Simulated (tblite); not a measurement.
# C3H6Cl2 (2,2-dichloropropane) at IPEA1-xTB

What is the electronic atomisation energy of C3H6Cl2 (2,2-dichloropropane) at IPEA1-xTB? 

The results are computed with tblite 0.8.0.

9 further runs of the same task are left out: 9 set aside as unsound or not needed.

### Step 1. Starting point

The species is C3H6Cl2 (11 atoms), meant as a singlet with charge 0. SMILES: `CC(C)(Cl)Cl`. The coordinates come from a GFN2-xTB relaxation.

Bond lengths: C1–C2 1.515 Å, C2–C3 1.515 Å, C2–Cl4 1.793 Å, C2–Cl5 1.795 Å, C1–H6 1.088 Å, C1–H7 1.088 Å, C1–H8 1.087 Å, C3–H9 1.088 Å, C3–H10 1.087 Å, C3–H11 1.088 Å. Some angles: C1–C2–C3 113.6°, C1–C2–Cl4 109.0°, C1–C2–Cl5 108.9°, C3–C2–Cl4 109.0°, C3–C2–Cl5 108.9°, Cl4–C2–Cl5 107.2°, C2–C1–H6 109.7°, C2–C1–H7 109.6°, C2–C1–H8 110.7°, C2–C3–H9 109.7°.

### Step 2. Energy and forces at IPEA1-xTB

Contents of job.py:

```python
# IPEA1-xTB energy and gradient
import json
import numpy as np
from tblite.interface import Calculator

symbols = ["C", "C", "C", "Cl", "Cl", "H", "H", "H", "H", "H", "H"]
numbers = np.array([6, 6, 6, 17, 17, 1, 1, 1, 1, 1, 1])
positions = np.array([  # bohr
    [-2.284792, -0.070959, 0.923528],
    [-0.113251, 0.463021, -0.864644],
    [2.417224, -0.475625, 0.092464],
    [-0.768174, -0.987401, -3.856440],
    [0.081712, 3.808951, -1.390593],
    [-1.936213, 0.847089, 2.729218],
    [-2.454112, -2.098427, 1.218439],
    [-4.051743, 0.636611, 0.149402],
    [2.862897, 0.436394, 1.880807],
    [3.906196, -0.049416, -1.257348],
    [2.340256, -2.510274, 0.375167],
])

calculator = Calculator("IPEA1-xTB", numbers, positions, charge=0, uhf=0)
calculator.set("accuracy", 0.1)
calculator.add("spin-polarization", 1.0)
res = calculator.singlepoint()

print(f"total energy: {res.get('energy') * 627.5095:.8f} kcal/mol")
eps = np.atleast_2d(res.get("orbital-energies")) * 27.211386
occ = np.atleast_2d(res.get("orbital-occupations"))
filled = occ.sum(axis=0) if eps.shape[0] == 1 else occ[0]
homo = np.nonzero(filled > 0.5)[0].max()
print(f"HOMO {eps[0, homo]:.4f} eV")
if homo + 1 < eps.shape[1]:
    print(f"LUMO {eps[0, homo + 1]:.4f} eV, gap {eps[0, homo + 1] - eps[0, homo]:.4f} eV")
mu = res.get("dipole") * 2.541746
print(f"|mu|: {np.linalg.norm(mu):.4f} D, components " + " ".join(f"{c:.4f}" for c in mu))
q = res.get("charges")
g = res.get("gradient")
print("atom     charge      dE/dx        dE/dy        dE/dz   (Eh/bohr)")
for i, s in enumerate(symbols):
    print(f"{s:<2}{i + 1:<3} {q[i]:9.4f} {g[i, 0]:12.7f} {g[i, 1]:12.7f} {g[i, 2]:12.7f}")
print(f"gradient norm {np.linalg.norm(g):.6f} Eh/bohr")
out = {k: np.asarray(res.get(k)).tolist() for k in ("energy", "gradient", "charges", "dipole", "orbital-energies", "orbital-occupations")}
out.update(symbols=symbols, positions=(positions * 0.529177210903).tolist())
json.dump(out, open("results.json", "w"))
```

Command:

```
$ python job.py
```

Log:

```text
------------------------------------------------------------
  cycle        total energy    energy error   density error
------------------------------------------------------------
      1     -19.30234804342  -1.9498281E+01   3.0847088E-01
      2     -19.30557248061  -3.2244372E-03   1.9133519E-01
      3     -19.16764979418   1.3792269E-01   1.4706870E-01
      4     -19.38852356195  -2.2087377E-01   9.0619869E-03
      5     -19.38960961092  -1.0860490E-03   1.5782951E-03
      6     -19.38960328016   6.3307615E-06   1.8118472E-03
      7     -19.38964239977  -3.9119618E-05   4.2905622E-04
      8     -19.38964489689  -2.4971140E-06   7.3808182E-05
      9     -19.38964495877  -6.1886908E-08   2.4639524E-05
     10     -19.38964496703  -8.2580698E-09   7.3128524E-07
------------------------------------------------------------

 total:                                   0.032 sec
total energy: -12167.18641844 kcal/mol
HOMO -12.6361 eV
LUMO -6.2173 eV, gap 6.4188 eV
|mu|: 3.6831 D, components 0.4212 -1.7374 3.2202
atom     charge      dE/dx        dE/dy        dE/dz   (Eh/bohr)
C 1     -0.0514   -0.0070500   -0.0031667    0.0088973
C 2      0.1247    0.0010859   -0.0053929    0.0092003
C 3     -0.0514    0.0089811   -0.0048316    0.0056236
Cl4     -0.1512   -0.0051463   -0.0145564   -0.0217139
Cl5     -0.1522    0.0021999    0.0270178   -0.0006129
H 6      0.0455   -0.0007837   -0.0010941   -0.0024634
H 7      0.0455   -0.0000764    0.0026328   -0.0004872
H 8      0.0498    0.0022111   -0.0012792    0.0017037
H 9      0.0454   -0.0001415   -0.0010235   -0.0022164
H 10     0.0498   -0.0017574   -0.0009621    0.0025398
H 11     0.0455    0.0004772    0.0026560   -0.0004708
gradient norm 0.043392 Eh/bohr
```

Wall time 0.37 s (1 thread of Intel Xeon at 2.50GHz (Skylake/Cascade Lake), shared host).

### Step 3. The C atom: the energy at IPEA1-xTB

Contents of script.py:

```python
import json
import numpy as np
from tblite.interface import Calculator

symbols = ["C"]
numbers = np.array([6])
positions = np.array([  # bohr
    [0.000000, 0.000000, 0.000000],
])

calculator = Calculator("IPEA1-xTB", numbers, positions, charge=0, uhf=2)
calculator.set("verbosity", 0)
calculator.set("accuracy", 0.1)
calculator.add("spin-polarization", 1.0)
sp = calculator.singlepoint()

print(f"Total energy: {sp.get('energy'):.8f} Eh")
eps = np.atleast_2d(sp.get("orbital-energies")) * 27.211386
occ = np.atleast_2d(sp.get("orbital-occupations"))
filled = occ.sum(axis=0) if eps.shape[0] == 1 else occ[0]
homo = np.nonzero(filled > 0.5)[0].max()
print(f"HOMO {eps[0, homo]:.4f} eV")
if homo + 1 < eps.shape[1]:
    print(f"LUMO {eps[0, homo + 1]:.4f} eV, gap {eps[0, homo + 1] - eps[0, homo]:.4f} eV")
mu = sp.get("dipole") * 2.541746
print(f"Dipole moment: {np.linalg.norm(mu):.4f} D, components " + " ".join(f"{c:.4f}" for c in mu))
q = sp.get("charges")
print("Charges:", " ".join(f"{s}{i + 1}={c:+.4f}" for i, (s, c) in enumerate(zip(symbols, q))))
out = {k: np.asarray(sp.get(k)).tolist() for k in ("energy", "gradient", "charges", "dipole", "orbital-energies", "orbital-occupations")}
out.update(symbols=symbols, positions=(positions * 0.529177210903).tolist())
json.dump(out, open("results.json", "w"))
```

Command:

```
$ python script.py
```

Log:

```text
Total energy: -1.93940204 Eh
HOMO -11.0111 eV
LUMO -4.7289 eV, gap 6.2822 eV
Dipole moment: 0.0000 D, components 0.0000 0.0000 0.0000
Charges: C1=+0.0000
```


### Step 4. The Cl atom: a single-point energy at IPEA1-xTB

Contents of calc.py:

```python
"""IPEA1-xTB single point with ASE"""
import json
import numpy as np
from ase import Atoms
from ase.units import Bohr
from tblite.ase import TBLite
from ase.units import kJ, mol as mol_
from ase.units import Debye

molecule = Atoms(["Cl"], positions=Bohr * np.array([
    [0.000000, 0.000000, 0.000000],
]))
start = molecule.get_positions()

molecule.calc = TBLite(
    method="IPEA1-xTB",
    multiplicity=2,
    accuracy=0.1,
    spin_polarization=1.0,
    verbosity=0,
)
print(f"Potential energy: {molecule.get_potential_energy() / (kJ / mol_):.6f} kJ/mol")
print(f"Dipole: {np.linalg.norm(molecule.get_dipole_moment()) / Debye:.4f} D")
for a, q in zip(molecule, molecule.get_charges()):
    print(f"{a.symbol}{a.index + 1} {q:+.4f}")
json.dump(dict(energy=molecule.get_potential_energy(), forces=molecule.get_forces().tolist(), dipole=molecule.get_dipole_moment().tolist(), charges=molecule.get_charges().tolist(),
               symbols=molecule.get_chemical_symbols(), start=start.tolist(), final=molecule.positions.tolist()), open("results.json", "w"))
```

Run the same way, it converges to -4.28127 Eh (log not shown).

### Step 5. The H atom: the energy at IPEA1-xTB

Contents of calc.py:

```python
import json
import numpy as np
from ase import Atoms
from tblite.ase import TBLite
from ase.units import Debye

mol = Atoms(
    symbols=["H"],
    positions=[
        [0.000000, 0.000000, 0.000000],
    ],
)
start = mol.get_positions()

mol.calc = TBLite(
    method="IPEA1-xTB",
    multiplicity=2,
    accuracy=0.1,
    spin_polarization=1.0,
)
print(f"Potential energy: {mol.get_potential_energy():.6f} eV")
print(f"Dipole: {np.linalg.norm(mol.get_dipole_moment()) / Debye:.4f} D")
print("Charges:", np.round(mol.get_charges(), 4))
json.dump(dict(energy=mol.get_potential_energy(), forces=mol.get_forces().tolist(), dipole=mol.get_dipole_moment().tolist(), charges=mol.get_charges().tolist(),
               symbols=mol.get_chemical_symbols(), start=start.tolist(), final=mol.positions.tolist()), open("results.json", "w"))
```

Run the same way, it converges to -0.42249 Eh (log not shown).

### Step 6. Summary of results

At IPEA1-xTB:

| quantity | value |
| --- | --- |
| molecule: total energy | -19.38964 Eh |
| molecule: dipole moment | 3.68 D |
| molecule: HOMO energy | -12.64 eV |
| molecule: LUMO energy | -6.22 eV |
| molecule: HOMO–LUMO gap | 6.42 eV |
| molecule: largest force on an atom | 1.394 eV/Å |
| C atom: total energy | -1.93940 Eh |
| C atom: dipole moment | 0.00 D |
| C atom: HOMO energy (as the program lists it) | -11.01 eV |
| C atom: LUMO energy (as the program lists it) | -4.73 eV |
| C atom: largest force on an atom | 0.000 eV/Å |
| Cl atom: total energy | -4.28127 Eh |
| Cl atom: dipole moment | 0.00 D |
| Cl atom: largest force on an atom | 0.000 eV/Å |
| H atom: total energy | -0.42249 Eh |
| H atom: dipole moment | 0.00 D |
| H atom: largest force on an atom | 0.000 eV/Å |
| electronic atomisation energy | 67.320 eV |

**Reading.** Taking the molecule apart into free atoms costs 67.32 eV (6495 kJ/mol), before zero-point energy and without spin-orbit coupling. The largest force (molecule) is 1.39 eV/Å: the shape isn't a stationary point for this species at this level. Tight-binding and semi-empirical models aren't fitted to free atoms, so this value can be far from the true one.
